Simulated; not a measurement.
This session for vertical energies of changing the electron count of CH4BBrO, SMILES OBCBr with the Python package of the program (0.2.0) holds a mistake.

Run as a notebook:

**Cell 1**
```python
import dft as az
from ase import Atoms
```

**Cell 2**
```python
params = {
    "basis": "def2-SVPD",
    "functional": "pbe0",
}
```

**Cell 3**
```python
def energy(molecule, charge=0, unpaired=0):
    calc = (
        molecule
        .basis(gaussian=params["basis"])
        .functional(params["functional"])
    )
    if charge:
        calc = calc.charge(charge)
    if unpaired:
        calc = calc.spin("collinear", total=unpaired)
    return calc.run(threads=1, pin="off").report["free_energy_ev"]
```

**Cell 4**
```python
atoms = Atoms(["O", "B", "C", "Br", "H", "H", "H", "H"], positions=[
    (-0.3998, 1.4944, -0.7053),
    (0.0054, 0.6626, 0.3596),
    (0.4724, -0.8071, 0.0263),
    (-0.8771, -1.837, -0.7),
    (-1.4239, 1.381, -0.7834),
    (0.0507, 1.0892, 1.4674),
    (0.8877, -1.289, 0.9777),
    (1.3768, -0.7512, -0.6982),
])
geometry = az.Crystal.molecule_from_ase(atoms)

parent = energy(geometry, 0, 0)
cation = energy(geometry, 1, 1)
print(f"E(N)   = {parent:.5f} eV")
print(f"E(N-1) = {cation:.5f} eV  (1 unpaired)")
print(f"vertical ionisation energy {cation - parent:.3f} eV")
anion = energy(geometry, -1, 1)
print(f"E(N+1) = {anion:.5f} eV  (1 unpaired)")
print(f"vertical electron affinity {parent - anion:.3f} eV" + ("" if anion < parent else " (unbound in this basis)"))
print(f"fundamental gap IP - EA = {cation + anion - 2 * parent:.3f} eV")
```
Output:
```text
Traceback (most recent call last):
  File "<cell 4>", line 13, in <module>
    parent = energy(geometry, 0, 0)
  File "<cell 3>", line 4, in energy
    .basis(gaussian=params["basis"])
     ^^^^^
AttributeError: 'Crystal' object has no attribute 'basis'
```

Find the fault and give the corrected session.

The fault: settings are called on the crystal, without .calculation(). The change:

```diff
--- before
+++ after
@@
     calc = (
-        molecule
+        molecule.calculation()
         .basis(gaussian=params["basis"])
```

Notebook, run cell by cell (the value of a cell's last expression is shown):

(earlier cells as before)

**Cell 3**
```python
def energy(molecule, charge=0, unpaired=0):
    calc = (
        molecule.calculation()
        .basis(gaussian=params["basis"])
        .functional(params["functional"])
    )
    if charge:
        calc = calc.charge(charge)
    if unpaired:
        calc = calc.spin("collinear", total=unpaired)
    return calc.run(threads=1, pin="off").report["free_energy_ev"]
```

**Cell 4**
```python
atoms = Atoms(["O", "B", "C", "Br", "H", "H", "H", "H"], positions=[
    (-0.3998, 1.4944, -0.7053),
    (0.0054, 0.6626, 0.3596),
    (0.4724, -0.8071, 0.0263),
    (-0.8771, -1.837, -0.7),
    (-1.4239, 1.381, -0.7834),
    (0.0507, 1.0892, 1.4674),
    (0.8877, -1.289, 0.9777),
    (1.3768, -0.7512, -0.6982),
])
geometry = az.Crystal.molecule_from_ase(atoms)

parent = energy(geometry, 0, 0)
cation = energy(geometry, 1, 1)
print(f"E(N)   = {parent:.5f} eV")
print(f"E(N-1) = {cation:.5f} eV  (1 unpaired)")
print(f"vertical ionisation energy {cation - parent:.3f} eV")
anion = energy(geometry, -1, 1)
print(f"E(N+1) = {anion:.5f} eV  (1 unpaired)")
print(f"vertical electron affinity {parent - anion:.3f} eV" + ("" if anion < parent else " (unbound in this basis)"))
print(f"fundamental gap IP - EA = {cation + anion - 2 * parent:.3f} eV")
```
Output:
```text
E(N)   = -73848.64974 eV
E(N-1) = -73838.78722 eV  (1 unpaired)
vertical ionisation energy 9.863 eV
E(N+1) = -73848.39441 eV  (1 unpaired)
vertical electron affinity -0.255 eV (unbound in this basis)
fundamental gap IP - EA = 10.118 eV
```

Caveats:
- Total energies depend on the basis set; only differences at equal settings carry meaning.
- The geometry is a force-field or estimated start, not a minimum of this method, and the basis set is short of its limit. All parts are taken at fixed geometry, without zero-point energy. At an unrelaxed start these energies can be a whole eV from those at the minimum, and a small affinity can change sign.
- A negative electron affinity means that the anion is unbound here; its size hangs on the basis and tends to about zero as the basis grows, and so does its part in any gap built on it.
- Processor time in the engine: 23 s on 1 thread of Intel(R) Xeon(R) Processor @ 2.30GHz (shared host), peak memory 0.54 GiB.
